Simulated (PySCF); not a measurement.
**InH2 (SMILES [InH2]) at UCCSDT/ccECP-cc-pVDZ (core potential)**

Aim: the vertical ionisation energy of InH2 at UCCSDT/ccECP-cc-pVDZ (core potential), from 2 runs. 

The calculation is run with PySCF 2.14.0.

4 further runs of the same task are left out: 4 set aside as unsound or not needed.

## (1) The structure to begin with

InH2: 3 atoms, total charge 0, spin state doublet. SMILES: `[InH2]`. Geometry: relaxed at PBE0-D4/def2-TZVP.

Bond lengths: In1–H2 1.758 Å, In1–H3 1.758 Å. Angles: H2–In1–H3 120.6°.

## (2) A single-point energy at UCCSDT/ccECP-cc-pVDZ (core potential)

input.py reads:

```python
# [InH2]
from pyscf import gto, cc

mol = gto.M(
    atom='''
In     0.384600    -0.425400     0.149800
H      0.691300     1.265400     0.521600
H     -1.086900    -0.904800    -0.684700
''',
    basis='ccecp-cc-pvdz',
    max_memory=1860,
    ecp='ccecp',
    spin=1,
    verbose=4,
)

calc0 = mol.UHF()
calc0.conv_tol = 1e-10
calc0.kernel()
if not calc0.converged:
    calc0 = calc0.newton().run(calc0.mo_coeff, calc0.mo_occ)

mycc = cc.CCSDT(calc0)
mycc.kernel()
e_final = mycc.e_tot
print('E = %.10f Eh' % e_final)
```

Started as:

```sh
OMP_NUM_THREADS=1 python input.py
```

The log of the run:

```text
PySCF version 2.14.0

[INPUT] num. atoms = 3
[INPUT] num. electrons = 5
[INPUT] charge = 0
[INPUT] spin (= nelec alpha-beta = 2S) = 1
[INPUT] symmetry False subgroup None
[INPUT] Mole.unit = angstrom
[INPUT] Symbol           X                Y                Z      unit          X                Y                Z       unit  Magmom
[INPUT]  1 In     0.384600000000  -0.425400000000   0.149800000000 AA    0.726788667508  -0.803889493390   0.283080973460 Bohr   0.0
[INPUT]  2 H      0.691300000000   1.265400000000   0.521600000000 AA    1.306367669912   2.391259438025   0.985681146573 Bohr   0.0
[INPUT]  3 H     -1.086900000000  -0.904800000000  -0.684700000000 AA   -2.053943324790  -1.709824197506  -1.293895477490 Bohr   0.0

nuclear repulsion = 1.9791193527044
number of shells = 11
number of NR pGTOs = 73
number of NR cGTOs = 23
basis = ccecp-cc-pvdz
ecp = ccecp

[... 61 lines left out ...]
converged SCF energy = -2.95476727751409  <S^2> = 0.75588706  2S+1 = 2.0058784
[... 16 lines left out ...]
WARN: A large `blksize_v_aaa` is being used, which may cause large memory consumption
[... 3 lines left out ...]
WARN: A large `blksize_v_aab` is being used, which may cause large memory consumption
[... 3 lines left out ...]
Approximate memory usage estimate
    T3 memory                 294 KB
    R3 memory                 294 KB
Init t2, MP2 energy = -0.0527018936594106
Init E_corr(UCCSDT) = -0.0527018936594163
cycle =  1  E_corr(UCCSDT) = -0.064675412734  dE = -1.197351907435e-02  norm(d tamps) = 5.36108000e-02
cycle =  2  E_corr(UCCSDT) = -0.068745741565  dE = -4.070328831025e-03  norm(d tamps) = 2.44269541e-02
cycle =  3  E_corr(UCCSDT) = -0.071864818425  dE = -3.119076859933e-03  norm(d tamps) = 1.30815335e-02
cycle =  4  E_corr(UCCSDT) = -0.071900504916  dE = -3.568649144182e-05  norm(d tamps) = 3.36410375e-03
cycle =  5  E_corr(UCCSDT) = -0.071874325327  dE =  2.617958898048e-05  norm(d tamps) = 1.18569710e-03
cycle =  6  E_corr(UCCSDT) = -0.071890274454  dE = -1.594912676278e-05  norm(d tamps) = 5.13433822e-04
cycle =  7  E_corr(UCCSDT) = -0.071889336116  dE =  9.383375237926e-07  norm(d tamps) = 1.45336005e-04
cycle =  8  E_corr(UCCSDT) = -0.071889822958  dE = -4.868419861692e-07  norm(d tamps) = 4.82579863e-05
cycle =  9  E_corr(UCCSDT) = -0.071889982925  dE = -1.599663977253e-07  norm(d tamps) = 1.98894190e-05
cycle = 10  E_corr(UCCSDT) = -0.071889918224  dE =  6.470093606714e-08  norm(d tamps) = 8.73847855e-06
cycle = 11  E_corr(UCCSDT) = -0.071889771926  dE =  1.462981776834e-07  norm(d tamps) = 3.25120975e-06
cycle = 12  E_corr(UCCSDT) = -0.071889686079  dE =  8.584702347603e-08  norm(d tamps) = 1.26976611e-06
cycle = 13  E_corr(UCCSDT) = -0.071889668171  dE =  1.790772632959e-08  norm(d tamps) = 5.02537060e-07
UCCSDT converged
E(UCCSDT) = -3.026656945685038   E_corr = -0.07188966817094314
E_corr(same-spin) = -0.00421127130769985
E_corr(oppo-spin) = -0.0676783968632433
E = -3.0266569457 Eh
```

It took 3.3 s on 1 thread of Arm Neoverse V1, shared host; peak memory 0.14 GiB.

## (3) The singlet cation at the same level

input.py reads:

```python
from pyscf import gto, cc

mol = gto.Mole()
mol.atom = '''
In     0.726789    -0.803889     0.283081
H      1.306368     2.391259     0.985681
H     -2.053943    -1.709824    -1.293895
'''
mol.charge = 1
mol.ecp = 'ccecp'
mol.max_memory = 1860
mol.unit = 'bohr'
mol.verbose = 3
mol.basis = 'ccecp-cc-pvdz'
mol.build()

mf = mol.RHF()
mf.conv_tol = 1e-10
mf.kernel()
if not mf.converged:
    mf = mf.newton().run(mf.mo_coeff, mf.mo_occ)

mycc = cc.CCSDT(mf)
mycc.kernel()
e_final = mycc.e_tot
print(f'total energy: {e_final:.8f} hartree')
```

Started as:

```sh
OMP_NUM_THREADS=1 python input.py
```

The log of the run:

```text
converged SCF energy = -2.68759430988637
_make_eris_incore_RCCSDT

WARN: A large `blksize` is being used, which may cause large memory consumption
      for storing contraction intermediates. If memory is sufficient, consider using
      `pyscf.cc.rccsdt_highm.RCCSDT` instead.

WARN: A large `blksize_oovv` is being used, which may cause large memory consumption
      for storing contraction intermediates. If memory is sufficient, consider using
      `pyscf.cc.rccsdt_highm.RCCSDT` instead.

WARN: A large `blksize_oooo` is being used, which may cause large memory consumption
      for storing contraction intermediates. If memory is sufficient, consider using
      `pyscf.cc.rccsdt_highm.RCCSDT` instead.

RCCSDT converged
E(RCCSDT) = -2.757901049830796   E_corr = -0.07030673994442835
E_corr(same-spin) = -0.00185117300421795
E_corr(oppo-spin) = -0.0684555669402104
total energy: -2.75790105 hartree
```

Wall time 1.5 s (1 thread of Arm Neoverse V1, shared host); peak memory 0.13 GiB.

## (4) Outcome

Level: UCCSDT/ccECP-cc-pVDZ (core potential).

| quantity | value |
| --- | --- |
| doublet InH2: total energy | -3.02666 Eh |
| doublet InH2: dipole moment (Hartree–Fock density) | 0.12 D |
| doublet InH2: HOMO energy (Hartree–Fock orbitals) (highest over α and β) | -7.56 eV |
| doublet InH2: LUMO energy (Hartree–Fock orbitals) (lowest over α and β) | 0.39 eV |
| doublet InH2: correlation energy | -71.9 mEh |
| doublet InH2: ⟨S²⟩ of the reference determinant | 0.756 |
| doublet InH2: T1 diagnostic | 0.014 |
| singlet cation: total energy | -2.75790 Eh |
| singlet cation: HOMO energy (Hartree–Fock orbitals) | -17.30 eV |
| singlet cation: LUMO energy (Hartree–Fock orbitals) | -6.98 eV |
| singlet cation: HOMO–LUMO gap (Hartree–Fock orbitals) | 10.32 eV |
| singlet cation: correlation energy | -70.3 mEh |
| singlet cation: T1 diagnostic | 0.020 |
| vertical ionisation energy (to the singlet cation) | 7.313 eV |

What this shows: Removing an electron at fixed nuclei costs 7.31 eV (706 kJ/mol). 
